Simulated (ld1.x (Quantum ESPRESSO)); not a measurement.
# Pseudopotential generation for Ra: TM, LDA (PZ), part 2 of 2

Task: generate the file, and judge it by its errors in other configurations, its logarithmic derivatives, its ghosts and its cutoff.

ld1.x (Quantum ESPRESSO) 7.5; LDA (PZ), scalar-relativistic. The steps go on from the part before.

**3. Transferability test**

The input, Ra.test.in:

```
 &input
   title='Ra', zed=88., rel=1, dft='PZ', iswitch=2,
   config='[Rn] 6d0 7s1.5 7p0.5'
 /
 &test
   file_pseudo='Ra.UPF', nconf=10,
   configts(1)='6s2 6p6 6d0 7s1.5 7p0.5',
   configts(2)='6s2 6p6 6d0 7s2 7p0',
   configts(3)='6s2 6p6 6d0 7s1 7p0',
   configts(4)='6s2 6p6 6d0 7s0 7p0',
   configts(5)='6s2 6p6 6d0 7s0 7p1',
   configts(6)='6s1 6p6 6d0 7s2 7p0',
   configts(7)='6s2 6p6 6d0 7s1 7p1',
   configts(8)='6s2 6p5 6d0 7s2 7p0',
   configts(9)='6s2 6p6 6d0 7s1.5 7p0.5', lsdts(9)=1,
   configts(10)='6s2 6p6 6d0 7s1 7p0', lsdts(10)=1
 /
```

Launch:

```bash
$ ld1.x < Ra.test.in > Ra.test.out
```

Ra.test.out, the pseudopotential blocks, each with the warnings that came before it:

```text
     Warning: n=1, l=0 expected 0 nodes, found 1
     ---------------------- Testing the pseudopotential ----------------------

     Ra
     scalar relativistic calculation

     atomic number is 88.00   valence charge is 10.00
     dft =PZ   lsd =0 sic =0 latt =0  beta=0.20 tr2=1.0E-14
     mesh =1287 r(mesh) =  99.25211 xmin = -7.00 dx = 0.01250

     n l     nl             e AE (Ry)        e PS (Ry)    De AE-PS (Ry)
     1 0     6S   1( 2.00)       -2.63838       -2.63838        0.00000
     2 1     6P   1( 6.00)       -1.27827       -1.27827        0.00000
     3 2     6D   1( 0.00)       -0.14089       -0.14089        0.00000
     2 0     7S   1( 1.50)       -0.28177       -0.31083        0.02906  !
     3 1     7P   1( 0.50)       -0.10232       -0.10438        0.00206

     eps = 3.4E-15  iter = 19

     Etot =  -49922.988068 Ry,  -24961.494034 Ha, -679236.855442 eV
     Etotps =   -55.071282 Ry,     -27.535641 Ha,    -749.282961 eV

     Ekin =      10.488525 Ry,       5.244263 Ha,     142.703657 eV
     Encl =     -84.889132 Ry,     -42.444566 Ha,   -1154.975477 eV
     Ehrt =      37.792419 Ry,      18.896210 Ha,     514.192061 eV
     Ecxc =     -13.669783 Ry,      -6.834891 Ha,    -185.986870 eV
     (Ecc =      -5.134139 Ry,      -2.567070 Ha,     -69.853521 eV)
     Epseu=      -4.793312 Ry,      -2.396656 Ha,     -65.216333 eV

     ---------------------- End of pseudopotential test ----------------------

     ---------------------- Testing the pseudopotential ----------------------

     Ra
     [...]
     n l     nl             e AE (Ry)        e PS (Ry)    De AE-PS (Ry)
     1 0     6S   1( 2.00)       -2.58594       -2.57880       -0.00714  !
     2 1     6P   1( 6.00)       -1.22759       -1.22189       -0.00570  !
     3 2     6D   1( 0.00)       -0.10564       -0.10332       -0.00232
     2 0     7S   1( 2.00)       -0.25173       -0.27584        0.02411  !
     3 1     7P   1( 0.00)       -0.07775       -0.08252        0.00477

     eps = 4.5E-15  iter = 13

     Etot =  -49923.076262 Ry,  -24961.538131 Ha, -679238.055375 eV
     Etotps =   -55.171197 Ry,     -27.585599 Ha,    -750.642380 eV
     dEtot_ae =      -0.088193 Ry
     dEtot_ps =      -0.099915 Ry,   Delta E=       0.011722 Ry

     [...]
     ---------------------- End of pseudopotential test ----------------------

     ---------------------- Testing the pseudopotential ----------------------

     Ra
     [...]
     n l     nl             e AE (Ry)        e PS (Ry)    De AE-PS (Ry)
     1 0     6S   1( 2.00)       -3.00826       -3.03124        0.02298  !
     2 1     6P   1( 6.00)       -1.64451       -1.66555        0.02104  !
     3 2     6D   1( 0.00)       -0.46534       -0.48670        0.02136  !
     2 0     7S   1( 1.00)       -0.58504       -0.64672        0.06168  !
     3 1     7P   1( 0.00)       -0.35143       -0.38515        0.03372  !

     eps = 3.7E-15  iter = 10

     Etot =  -49922.661278 Ry,  -24961.330639 Ha, -679232.409226 eV
     Etotps =   -54.714575 Ry,     -27.357287 Ha,    -744.429712 eV
     dEtot_ae =       0.326791 Ry
     dEtot_ps =       0.356707 Ry,   Delta E=      -0.029916 Ry

     [...]
     ---------------------- End of pseudopotential test ----------------------

     ---------------------- Testing the pseudopotential ----------------------

     Ra
     [...]
     n l     nl             e AE (Ry)        e PS (Ry)    De AE-PS (Ry)
     1 0     6S   1( 2.00)       -3.49576       -3.56051        0.06475  !
     2 1     6P   1( 6.00)       -2.12167       -2.17860        0.05693  !
     3 2     6D   1( 0.00)       -0.86785       -0.93081        0.06296  !
     2 0     7S   1( 0.00)       -0.93102       -1.06779        0.13677  !
     3 1     7P   1( 0.00)       -0.62631       -0.73899        0.11269  !

     eps = 2.1E-15  iter =  8

     Etot =  -49921.900132 Ry,  -24960.950066 Ha, -679222.053319 eV
     Etotps =   -53.861149 Ry,     -26.930574 Ha,    -732.818258 eV
     dEtot_ae =       1.087936 Ry
     dEtot_ps =       1.210133 Ry,   Delta E=      -0.122197 Ry

     [...]
     ---------------------- End of pseudopotential test ----------------------

     ---------------------- Testing the pseudopotential ----------------------

     Ra
     [...]
     n l     nl             e AE (Ry)        e PS (Ry)    De AE-PS (Ry)
     1 0     6S   1( 2.00)       -3.10388       -3.14965        0.04577  !
     2 1     6P   1( 6.00)       -1.73525       -1.77385        0.03860  !
     3 2     6D   1( 0.00)       -0.53016       -0.56015        0.03000  !
     2 0     7S   1( 0.00)       -0.63767       -0.71190        0.07423  !
     3 1     7P   1( 1.00)       -0.40143       -0.42886        0.02743  !

     eps = 1.8E-15  iter =  9

     Etot =  -49922.427197 Ry,  -24961.213598 Ha, -679229.224392 eV
     Etotps =   -54.442396 Ry,     -27.221198 Ha,    -740.726529 eV
     dEtot_ae =       0.560872 Ry
     dEtot_ps =       0.628886 Ry,   Delta E=      -0.068014 Ry

     [...]
     ---------------------- End of pseudopotential test ----------------------

     Warning: n=2, l=1 expected 0 nodes, found 1
     ---------------------- Testing the pseudopotential ----------------------

     Ra
     [...]
     n l     nl             e AE (Ry)        e PS (Ry)    De AE-PS (Ry)
     1 0     6S   1( 1.00)       -3.34322       -3.30657       -0.03665  !
     2 1     6P   1( 6.00)       -1.91805       -1.89222       -0.02583  !
     3 2     6D   1( 0.00)       -0.60944       -0.59482       -0.01462  !
     2 0     7S   1( 2.00)       -0.68291       -0.73675        0.05384  !
     3 1     7P   1( 0.00)       -0.41105       -0.42461        0.01356  !

     eps = 5.6E-16  iter = 12

     Etot =  -49920.120504 Ry,  -24960.060252 Ha, -679197.840243 eV
     Etotps =   -52.234788 Ry,     -26.117394 Ha,    -710.690492 eV
     dEtot_ae =       2.867564 Ry
     dEtot_ps =       2.836494 Ry,   Delta E=       0.031070 Ry

     [...]
     ---------------------- End of pseudopotential test ----------------------

     ---------------------- Testing the pseudopotential ----------------------

     Ra
     [...]
     n l     nl             e AE (Ry)        e PS (Ry)    De AE-PS (Ry)
     1 0     6S   1( 2.00)       -2.68807       -2.69641        0.00835  !
     2 1     6P   1( 6.00)       -1.32604       -1.33259        0.00654  !
     3 2     6D   1( 0.00)       -0.17351       -0.17673        0.00322
     2 0     7S   1( 1.00)       -0.30886       -0.34353        0.03466  !
     3 1     7P   1( 1.00)       -0.12234       -0.12379        0.00145

     eps = 3.8E-15  iter = 10

     Etot =  -49922.896585 Ry,  -24961.448292 Ha, -679235.610741 eV
     Etotps =   -54.964725 Ry,     -27.482363 Ha,    -747.833187 eV
     dEtot_ae =       0.091484 Ry
     dEtot_ps =       0.106556 Ry,   Delta E=      -0.015073 Ry

     [...]
     ---------------------- End of pseudopotential test ----------------------

     ---------------------- Testing the pseudopotential ----------------------

     Ra
     [...]
     n l     nl             e AE (Ry)        e PS (Ry)    De AE-PS (Ry)
     1 0     6S   1( 2.00)       -3.27522       -3.24901       -0.02621  !
     2 1     6P   1( 5.00)       -1.87032       -1.85382       -0.01650  !
     3 2     6D   1( 0.00)       -0.59320       -0.58626       -0.00695  !
     2 0     7S   1( 2.00)       -0.67574       -0.72486        0.04912  !
     3 1     7P   1( 0.00)       -0.40827       -0.42256        0.01429  !

     eps = 6.0E-15  iter = 15

     Etot =  -49921.535386 Ry,  -24960.767693 Ha, -679217.090692 eV
     Etotps =   -53.639579 Ry,     -26.819790 Ha,    -729.803657 eV
     dEtot_ae =       1.452682 Ry
     dEtot_ps =       1.431702 Ry,   Delta E=       0.020980 Ry

     [...]
     ---------------------- End of pseudopotential test ----------------------

     ---------------------- Testing the pseudopotential ----------------------

     Ra
     [...]
     n l     nl             e AE (Ry)        e PS (Ry)    De AE-PS (Ry)
     1 0     6S   1( 1.00)       -2.63727       -2.63879        0.00152
     2 1     6P   1( 3.00)       -1.27821       -1.27935        0.00113
     3 2     6D   1( 0.00)       -0.14763       -0.14653       -0.00110
     2 0     7S   1( 1.00)       -0.29091       -0.31780        0.02689  !
     3 1     7P   1( 0.50)       -0.10994       -0.11006        0.00012
     1 0     6S   2( 1.00)       -2.63488       -2.63505        0.00017
     2 1     6P   2( 3.00)       -1.27376       -1.27427        0.00051
     3 2     6D   2( 0.00)       -0.12918       -0.13239        0.00321
     2 0     7S   2( 0.50)       -0.26737       -0.30096        0.03359  !
     3 1     7P   2( 0.00)       -0.08968       -0.09637        0.00669  !

     eps = 4.5E-15  iter = 17

     Etot =  -49922.993408 Ry,  -24961.496704 Ha, -679236.928087 eV
     Etotps =   -55.075081 Ry,     -27.537540 Ha,    -749.334645 eV
     dEtot_ae =      -0.005339 Ry
     dEtot_ps =      -0.003799 Ry,   Delta E=      -0.001541 Ry

     [...]
     ---------------------- End of pseudopotential test ----------------------

     ---------------------- Testing the pseudopotential ----------------------

     Ra
     [...]
     n l     nl             e AE (Ry)        e PS (Ry)    De AE-PS (Ry)
     1 0     6S   1( 1.00)       -3.00854       -3.03317        0.02463  !
     2 1     6P   1( 3.00)       -1.64712       -1.66900        0.02189  !
     3 2     6D   1( 0.00)       -0.47807       -0.49647        0.01840  !
     2 0     7S   1( 1.00)       -0.60141       -0.65829        0.05688  !
     3 1     7P   1( 0.00)       -0.36405       -0.39277        0.02871  !
     1 0     6S   2( 1.00)       -3.00466       -3.02661        0.02195  !
     2 1     6P   2( 3.00)       -1.63840       -1.65940        0.02100  !
     3 2     6D   2( 0.00)       -0.44444       -0.47397        0.02953  !
     2 0     7S   2( 0.00)       -0.55714       -0.63206        0.07492  !
     3 1     7P   2( 0.00)       -0.32597       -0.37551        0.04953  !

     eps = 6.6E-16  iter = 14

     Etot =  -49922.671348 Ry,  -24961.335674 Ha, -679232.546246 eV
     Etotps =   -54.721093 Ry,     -27.360547 Ha,    -744.518405 eV
     dEtot_ae =       0.316720 Ry
     dEtot_ps =       0.350188 Ry,   Delta E=      -0.033468 Ry

     [...]
     ---------------------- End of pseudopotential test ----------------------
```

The tests as a table, with energies relative to 6s2 6p6 6d0 7s1.5 7p0.5. Spin-polarised rows fill open shells by Hund's rule and count from the unpolarised reference. A star marks tests that logged a warning.

```csv
valence configuration,charge,ΔE all-electron (eV),error AE − PS (meV)
6s2 6p6 6d0 7s2 7p0,0,-1.200,+159
6s2 6p6 6d0 7s1 7p0,+1,4.446,-407
6s2 6p6 6d0 7s0 7p0,+2,14.802,-1663
6s2 6p6 6d0 7s0 7p1,+1,7.631,-925
6s1 6p6 6d0 7s2 7p0 *,+1,39.015,+423
6s2 6p6 6d0 7s1 7p1,0,1.245,-205
6s2 6p5 6d0 7s2 7p0,+1,19.765,+285
6s2 6p6 6d0 7s1.5 7p0.5 (spin-polarised),0,-0.073,-21
6s2 6p6 6d0 7s1 7p0 (spin-polarised),+1,4.309,-455
```

**4. Scattering by logarithmic derivatives**

Taken from the files of the generation run. The phase is arctan(r·u′/u) with u = r·R, unwrapped, with energies in Ry. A pole is an energy at which the radial function vanishes at the test radius. The pseudo phase is shifted by a multiple of π to meet the all-electron one at the reference energy. Levels narrower than the energy grid can be missing from the poles. The last column is the largest difference on the grid between −1 and +1 Ry.

| channel | radius (bohr) | reference (Ry) | poles AE | poles PS | window around the reference with phases within 0.05 rad (Ry) | largest difference near zero (rad) |
| --- | --- | --- | --- | --- | --- | --- |
| s | 3.50 | -2.64 | -2.60, 1.75 | -2.60, 1.03, 4.42 | below -0.7 | 0.537 |
| p | 3.50 | -1.28 | -1.10, 3.08 | -1.10, 2.67 | below 0.3 | 0.299 |
| d | 3.50 | -0.14 | 0.72 | 0.70, 4.70 | below 1.9 | 0.005 |

Phases (rad) along the scan:

```tsv
E (Ry)	s AE	s PS	d AE	d PS
-5.00	1.429	1.429	1.440	1.439
-4.48	1.419	1.419	1.431	1.431
-3.96	1.405	1.405	1.421	1.421
-3.44	1.383	1.383	1.409	1.409
-2.92	1.321	1.321	1.394	1.393
-2.40	-1.723	-1.723	1.372	1.372
-1.88	-1.796	-1.798	1.340	1.339
-1.36	-1.866	-1.871	1.284	1.284
-0.84	-2.001	-2.027	1.156	1.155
-0.32	-2.461	-2.715	0.493	0.493
0.20	-3.982	-4.300	-1.294	-1.295
0.72	-4.491	-4.628	-1.572	-1.575
1.24	-4.638	-4.761	-1.692	-1.701
1.76	-4.713	-4.897	-1.823	-1.852
2.28	-4.769	-5.365	-2.148	-2.346
2.80	-4.826	-7.407	-3.701	-4.097
3.32	-4.905	-7.708	-4.411	-4.503
3.84	-5.072	-7.798	-4.572	-4.620
4.36	-5.819	-7.849	-4.644	-4.682
4.88	-7.332	-7.889	-4.690	-4.727
```

**5. Plane-wave convergence, by spherical Bessel functions**

A separate test, outside the generator: the pseudo-atom's Hamiltonian at the reference potential is diagonalised in spherical Bessel functions j_l(qr) that vanish at 20 bohr, with q² up to the cutoff.

All-electron valence levels (Ry): 6s -2.6384, 7s -0.2818, 6p -1.2783, 7p -0.1023, 6d -0.1409. The lowest levels of each channel (Ry) by cutoff; the last column sums, over occupied levels, occupation times the distance from the level at 400 Ry. A positive value at high cutoff is not a bound level.

```tsv
cutoff (Ry)	s #1	s #2	p #1	p #2	d #1	f #1	Σ f·Δε (mRy)
8	-2.5767	-0.3089	-1.2774	-0.1042	-0.1408	0.0654	131.3
10	-2.6097	-0.3097	-1.2775	-0.1042	-0.1408	0.0654	63.6
15	-2.6310	-0.3107	-1.2782	-0.1043	-0.1409	0.0654	15.2
18	-2.6315	-0.3107	-1.2783	-0.1043	-0.1409	0.0654	14.0
25	-2.6355	-0.3108	-1.2783	-0.1043	-0.1409	0.0654	5.8
30	-2.6377	-0.3108	-1.2783	-0.1043	-0.1409	0.0654	1.4
35	-2.6381	-0.3108	-1.2783	-0.1043	-0.1409	0.0654	0.5
40	-2.6381	-0.3108	-1.2783	-0.1043	-0.1409	0.0654	0.5
45	-2.6382	-0.3108	-1.2783	-0.1043	-0.1409	0.0654	0.3
400	-2.6384	-0.3108	-1.2783	-0.1043	-0.1409	0.0654	0.0
```

The sum stays within 10 mRy from 25 Ry and within 1 mRy from 35 Ry. The sum leaves out empty levels, which can need more. Ghost test: no level below the all-electron spectrum of its channel (s, p, d, f tested).

**6. Results**

The summary covers parts 1 to 2.

```
                                                quantity                               value
               cutoffs for 10 and 1 mRy, occupied levels                     25 Ry and 35 Ry
                                            bound ghosts                          none found
                       largest miss of a reference level                        395 meV (7s)
         largest test error (AE − PS), unpolarised tests  -1663 meV, for 6s2 6p6 6d0 7s0 7p0
largest phase difference near zero energy, channels read                           0.537 rad
```

What this shows: Already in the reference configuration the 7s level is off by 395 meV; it has no partial wave or projector of its own. By total energies transferability is poor: the largest error is 1663 meV on 14.8 eV, for 6s2 6p6 6d0 7s0 7p0. By its cutoff, 25 Ry for the looser tolerance, it is soft on the atom at that tolerance. The slowest occupied level is 6s: taken alone it needs 30 Ry to come within 1 mRy, against 12 Ry for 7s. No bound ghost shows below the valence levels. Near zero energy the largest phase difference among the channels read is 0.54 rad, in the s channel.

Cost: the calculation behind this took 2.7 s of wall time on one thread (processor not recorded).
